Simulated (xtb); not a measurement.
# CH3N2OSi (SMILES N#C[SiH]([NH])O), step by step

We compute a geometry optimisation (GFN2-xTB), then the harmonic vibrations, then vibrational wavenumbers of CH3N2OSi. 

Program for the calculation: xtb 6.7.1 later snapshot.

## (1) The system as given

The species is CH3N2OSi (8 atoms), meant as a doublet with charge 0. As SMILES, `N#C[SiH]([NH])O`. Geometry: relaxed at GFN2-xTB. This is one conformer, not always the lowest. The run starts from this shape.

Bond lengths: N1–C2 1.140 Å, C2–Si3 1.905 Å, Si3–N4 1.666 Å, Si3–O5 1.626 Å, Si3–H6 1.452 Å, N4–H7 1.006 Å, O5–H8 0.952 Å. Angles: N1–C2–Si3 178.7°, C2–Si3–N4 99.1°, C2–Si3–O5 107.6°, N4–Si3–O5 125.9°, C2–Si3–H6 105.3°, N4–Si3–H6 114.9°, O5–Si3–H6 102.4°, Si3–N4–H7 127.9°, Si3–O5–H8 125.2°.

## (2) A geometry optimisation at GFN2-xTB (run 1)

Contents of xcontrol:

```
$chrg 0
$spin 1
$end
```

Contents of mol.coord:

```
$coord
      2.218878621013     -3.289880902145      3.307965581157  n
      1.329686890332     -1.710315526354      2.143875391127  c
     -0.228089943242      0.898338005125      0.212386319147  si
      2.031361097666      1.345844048697     -1.932471729565  n
     -3.115723742499      0.025794761601     -0.370877649219  o
     -0.584832441049      2.980305968409      1.964710457251  h
      1.944925024726      1.021680429279     -3.803678538169  h
     -3.596205506947     -1.271747887351     -1.521890934467  h
$end
```

The run is started by

```
$ xtb mol.coord --opt vtight --input xcontrol --gfn 2 -P 1 | tee out.txt
```

Output:

```text
* xtb version 6.7.1
[...]
          :  # basis functions                  29          :
[...]
          :  # electrons                        27          :
[...]
          :  Hamiltonian                  GFN2-xTB          :
[...]
          :  net charge                          0          :
          :  unpaired electrons                  1          :
[...]
   *** convergence criteria satisfied after 17 iterations ***
[...]
   *** GEOMETRY OPTIMIZATION CONVERGED AFTER 7 ITERATIONS ***
[...]
   *** convergence criteria satisfied after 3 iterations ***
[...]
         ::                     SUMMARY                     ::
         :::::::::::::::::::::::::::::::::::::::::::::::::::::
         :: total energy             -15.228594324010 Eh    ::
         :: gradient norm              0.000081299938 Eh/a0 ::
         :: HOMO-LUMO gap              4.035167382175 eV    ::
         ::.................................................::
         :: SCC energy               -15.431229929266 Eh    ::
         :: -> isotropic ES            0.049679281398 Eh    ::
         :: -> anisotropic ES          0.003617654923 Eh    ::
         :: -> anisotropic XC          0.019298491443 Eh    ::
         :: -> dispersion             -0.004385861642 Eh    ::
         :: repulsion energy           0.202635605257 Eh    ::
         :: add. restraining           0.000000000000 Eh    ::
         :: total charge               0.000000000000 e     ::
         :::::::::::::::::::::::::::::::::::::::::::::::::::::
[...]
        14        1.0949           -0.3971625             -10.8073 (HOMO)
        15                         -0.2488729              -6.7722 (LUMO)
[...]
     #   Z          covCN         q      C6AA      α(0)
     1   7          0.911    -0.160    24.470     7.154
     2   6          1.784     0.030    30.451     8.920
     3  14          3.389     0.522   107.323    20.453
     4   7          1.682    -0.367    30.243     8.124
     5   8          1.576    -0.465    22.211     6.359
     6   1          0.921    -0.026     3.548     2.946
     7   1          0.861     0.167     1.290     1.779
     8   1          0.808     0.300     0.721     1.334
[...]
     #   Z sym  total        # sym  WBO       # sym  WBO       # sym  WBO
 ---------------------------------------------------------------------------
     1   7      3.123 --     2      2.955     4      0.112
     2   6      3.806 --     1      2.955     3      0.681     4      0.118
     3  14      4.157 --     4      1.428     5      1.162     6      0.819
                             2      0.681
     4   7      2.751 --     3      1.428     7      0.950     2      0.118
                             1      0.112
     5   8      2.184 --     3      1.162     8      0.888
     6   1      0.981 --     3      0.819
     7   1      0.971 --     4      0.950
     8   1      0.910 --     5      0.888
 ---------------------------------------------------------------------------
[...]
molecular dipole:
                 x           y           z       tot (Debye)
 q only:       -0.465       0.148      -0.609
   full:       -0.962       0.142      -0.868       3.313
molecular quadrupole (traceless):
[...]
          | TOTAL ENERGY              -15.228594324010 Eh   |
          | GRADIENT NORM               0.000081299938 Eh/α |
          | HOMO-LUMO GAP               4.035167382175 eV   |
           -------------------------------------------------
[...]
```

Standard error:

```text
normal termination of xtb
```

Run time: 0.037 s. Hardware: 1 thread of Arm Neoverse V2, shared host.

Step by step:

| step | energy from the first frame kept (eV) |
| --- | --- |
| 0 | 0.0000 |
| 1 | 0.0000 |
| 2 | 0.0000 |
| 3 | 0.0000 |
| 4 | 0.0000 |
| 5 | 0.0000 |
| 6 | 0.0000 |

After the run. Bond lengths: N1–C2 1.140 Å, C2–Si3 1.905 Å, Si3–N4 1.665 Å, Si3–O5 1.626 Å, Si3–H6 1.452 Å, N4–H7 1.006 Å, O5–H8 0.953 Å. Angles: N1–C2–Si3 178.5°, C2–Si3–N4 99.1°, C2–Si3–O5 107.5°, N4–Si3–O5 125.9°, C2–Si3–H6 105.3°, N4–Si3–H6 114.9°, O5–Si3–H6 102.4°, Si3–N4–H7 127.9°, Si3–O5–H8 125.1°.

## (3) Vibrational wavenumbers at GFN2-xTB (run 2)

Contents of struc.tmol:

```
$coord
      2.205801716231     -3.296098101095      3.301937354820  n
      1.327570397072     -1.708066752265      2.141021904679  c
     -0.226842724000      0.903119012220      0.210118647797  si
      2.034025611502      1.348810918713     -1.933473284411  n
     -3.114457625996      0.029479727544     -0.373428779487  o
     -0.584605673914      2.984425571360      1.963274265396  h
      1.948439915318      1.026329155546     -3.805076935501  h
     -3.589912718952     -1.287961737500     -1.504373173292  h
$end
```

The run is started by

```
$ xtb struc.tmol --hess --gfn 2 --uhf 1 > out.txt 2> xtb.err
```

Output:

```text
* xtb version 6.7.1
[...]
          :  # basis functions                  29          :
[...]
          :  # electrons                        27          :
[...]
          :  Hamiltonian                  GFN2-xTB          :
[...]
          :  net charge                          0          :
          :  unpaired electrons                  1          :
[...]
   *** convergence criteria satisfied after 17 iterations ***
[...]
         ::                     SUMMARY                     ::
         :::::::::::::::::::::::::::::::::::::::::::::::::::::
         :: total energy             -15.228594323850 Eh    ::
         :: gradient norm              0.000080800977 Eh/a0 ::
         :: HOMO-LUMO gap              4.035174338006 eV    ::
         ::.................................................::
         :: SCC energy               -15.431229675907 Eh    ::
         :: -> isotropic ES            0.049681922829 Eh    ::
         :: -> anisotropic ES          0.003617889610 Eh    ::
         :: -> anisotropic XC          0.019298551869 Eh    ::
         :: -> dispersion             -0.004385870129 Eh    ::
         :: repulsion energy           0.202635352057 Eh    ::
         :: add. restraining           0.000000000000 Eh    ::
         :: total charge               0.000000000000 e     ::
         :::::::::::::::::::::::::::::::::::::::::::::::::::::
[...]
        14        1.0949           -0.3971630             -10.8074 (HOMO)
        15                         -0.2488741              -6.7722 (LUMO)
[...]
     #   Z          covCN         q      C6AA      α(0)
     1   7          0.911    -0.160    24.470     7.154
     2   6          1.784     0.030    30.451     8.920
     3  14          3.389     0.522   107.323    20.453
     4   7          1.682    -0.367    30.243     8.124
     5   8          1.576    -0.465    22.211     6.359
     6   1          0.921    -0.026     3.548     2.946
     7   1          0.861     0.167     1.290     1.779
     8   1          0.808     0.300     0.721     1.334
[...]
molecular dipole:
                 x           y           z       tot (Debye)
 q only:       -0.465       0.148      -0.609
   full:       -0.962       0.142      -0.868       3.313
molecular quadrupole (traceless):
[...]
 projected vibrational frequencies (cm⁻¹)
eigval :       -0.00    -0.00    -0.00    -0.00     0.00     0.00
eigval :      114.63   146.14   199.19   214.95   282.76   303.38
eigval :      319.46   535.04   559.06   612.46   668.90   740.65
eigval :      851.92  1058.77  2319.99  2371.45  3476.39  3677.67
 reduced masses (amu)
    1:     10.31    2:      6.07    3:      8.58    4:      8.03    5:      8.66    6:     10.93
    7:      6.14    8:      2.95    9:      3.71   10:      1.33   11:      1.55   12:      4.55
   13:      9.55   14:     10.93   15:      1.11   16:      1.08   17:      1.20   18:      1.34
[...]
          | TOTAL ENERGY              -15.228594324104 Eh   |
          | TOTAL ENTHALPY            -15.178213744116 Eh   |
          | TOTAL FREE ENERGY         -15.217325825292 Eh   |
          | GRADIENT NORM               0.000081201538 Eh/α |
[...]
```

Standard error:

```text
normal termination of xtb
```

It also wrote vibspectrum:

```text
$vibrational spectrum
#  mode     symmetry     wave number   IR intensity    selection rules
#                         cm**(-1)      (km*mol⁻¹)        IR
     1                      -0.00         0.00000          -
     2                      -0.00         0.00000          -
     3                      -0.00         0.00000          -
     4                      -0.00         0.00000          -
     5                       0.00         0.00000          -
     6                       0.00         0.00000          -
     7        a            114.63         3.77300         YES
     8        a            146.14         8.59622         YES
     9        a            199.19        26.86468         YES
    10        a            214.95        89.62109         YES
    11        a            282.76       122.48232         YES
    12        a            303.38        29.38624         YES
    13        a            319.46         6.43551         YES
    14        a            535.04        18.42197         YES
    15        a            559.06         4.34460         YES
    16        a            612.46         3.28897         YES
    17        a            668.90       182.15644         YES
    18        a            740.65       295.39029         YES
    19        a            851.92        94.56780         YES
    20        a           1058.77       168.89913         YES
    21        a           2319.99        71.85162         YES
    22        a           2371.45       198.79758         YES
    23        a           3476.39         0.68000         YES
    24        a           3677.67        21.75993         YES
$end
```

Run time: 0.14 s. Hardware: 1 thread of Arm Neoverse V2, shared host.

## (4) The harmonic vibrations at GFN2-xTB (run 3)

Contents of input.inp:

```
$chrg 0
$spin 1
$thermo
   temp=298.15,400.0,600.0,800.0,1000.0,1500.0
$end
```

struc.tmol is that of step 3.

The run is started by

```
$ xtb struc.tmol --gfn 2 --hess -I input.inp > struc.out 2> xtb.err
```

Output:

```text
* xtb version 6.7.1
[...]
          :  # basis functions                  29          :
[...]
          :  # electrons                        27          :
[...]
          :  Hamiltonian                  GFN2-xTB          :
[...]
          :  net charge                          0          :
          :  unpaired electrons                  1          :
[...]
   *** convergence criteria satisfied after 17 iterations ***
[...]
         ::                     SUMMARY                     ::
         :::::::::::::::::::::::::::::::::::::::::::::::::::::
         :: total energy             -15.228594323850 Eh    ::
         :: gradient norm              0.000080800977 Eh/a0 ::
         :: HOMO-LUMO gap              4.035174338006 eV    ::
         ::.................................................::
         :: SCC energy               -15.431229675907 Eh    ::
         :: -> isotropic ES            0.049681922829 Eh    ::
         :: -> anisotropic ES          0.003617889610 Eh    ::
         :: -> anisotropic XC          0.019298551869 Eh    ::
         :: -> dispersion             -0.004385870129 Eh    ::
         :: repulsion energy           0.202635352057 Eh    ::
         :: add. restraining           0.000000000000 Eh    ::
         :: total charge               0.000000000000 e     ::
         :::::::::::::::::::::::::::::::::::::::::::::::::::::
[...]
        14        1.0949           -0.3971630             -10.8074 (HOMO)
        15                         -0.2488741              -6.7722 (LUMO)
[...]
     #   Z          covCN         q      C6AA      α(0)
     1   7          0.911    -0.160    24.470     7.154
     2   6          1.784     0.030    30.451     8.920
     3  14          3.389     0.522   107.323    20.453
     4   7          1.682    -0.367    30.243     8.124
     5   8          1.576    -0.465    22.211     6.359
     6   1          0.921    -0.026     3.548     2.946
     7   1          0.861     0.167     1.290     1.779
     8   1          0.808     0.300     0.721     1.334
[...]
molecular dipole:
                 x           y           z       tot (Debye)
 q only:       -0.465       0.148      -0.609
   full:       -0.962       0.142      -0.868       3.313
molecular quadrupole (traceless):
[...]
 projected vibrational frequencies (cm⁻¹)
eigval :       -0.00    -0.00    -0.00    -0.00     0.00     0.00
eigval :      114.63   146.14   199.19   214.95   282.76   303.38
eigval :      319.46   535.04   559.06   612.46   668.90   740.65
eigval :      851.92  1058.77  2319.99  2371.45  3476.39  3677.67
 reduced masses (amu)
    1:     10.31    2:      6.07    3:      8.58    4:      8.03    5:      8.66    6:     10.93
    7:      6.14    8:      2.95    9:      3.71   10:      1.33   11:      1.55   12:      4.55
   13:      9.55   14:     10.93   15:      1.11   16:      1.08   17:      1.20   18:      1.34
[...]
          | TOTAL ENERGY              -15.228594324104 Eh   |
          | TOTAL ENTHALPY            -15.110973977992 Eh   |
          | TOTAL FREE ENERGY         -15.436784371111 Eh   |
          | GRADIENT NORM               0.000081201538 Eh/α |
[...]
```

Standard error:

```text
normal termination of xtb
```

It also wrote vibspectrum:

```text
$vibrational spectrum
#  mode     symmetry     wave number   IR intensity    selection rules
#                         cm**(-1)      (km*mol⁻¹)        IR
     1                      -0.00         0.00000          -
     2                      -0.00         0.00000          -
     3                      -0.00         0.00000          -
     4                      -0.00         0.00000          -
     5                       0.00         0.00000          -
     6                       0.00         0.00000          -
     7        a            114.63         3.77300         YES
     8        a            146.14         8.59622         YES
     9        a            199.19        26.86468         YES
    10        a            214.95        89.62109         YES
    11        a            282.76       122.48232         YES
    12        a            303.38        29.38624         YES
    13        a            319.46         6.43551         YES
    14        a            535.04        18.42197         YES
    15        a            559.06         4.34460         YES
    16        a            612.46         3.28897         YES
    17        a            668.90       182.15644         YES
    18        a            740.65       295.39029         YES
    19        a            851.92        94.56780         YES
    20        a           1058.77       168.89913         YES
    21        a           2319.99        71.85162         YES
    22        a           2371.45       198.79758         YES
    23        a           3476.39         0.68000         YES
    24        a           3677.67        21.75993         YES
$end
```

Run time: 0.14 s. Hardware: 1 thread of Arm Neoverse V2, shared host.

## (5) Results

```
                                       quantity          value
       run 1, GFN2-xTB: total energy at the end   -15.22859 Eh
                 run 1, GFN2-xTB: dipole moment         3.31 D
   run 1, GFN2-xTB: HOMO energy (partly filled)      -10.81 eV
                   run 1, GFN2-xTB: LUMO energy       -6.77 eV
             run 1, GFN2-xTB: dispersion energy  -11.52 kJ/mol
run 1, GFN2-xTB: mean polarisability (D4 model)     57.1 bohr³
    run 2, GFN2-xTB: lowest harmonic wavenumber       115 cm⁻¹
   run 2, GFN2-xTB: highest harmonic wavenumber      3678 cm⁻¹
             run 2, GFN2-xTB: zero-point energy   110.4 kJ/mol
```

What this shows: The optimisation (run 1, GFN2-xTB) took 7 steps and changed the energy by -0.000 eV. All 18 modes (run 2, GFN2-xTB) are real, so the shape is a minimum at this level. All 18 modes (run 3, GFN2-xTB) are real, so the shape is a minimum at this level. Mulliken charges (run 3, GFN2-xTB) run from -0.47 on O5 to +0.52 on Si3.
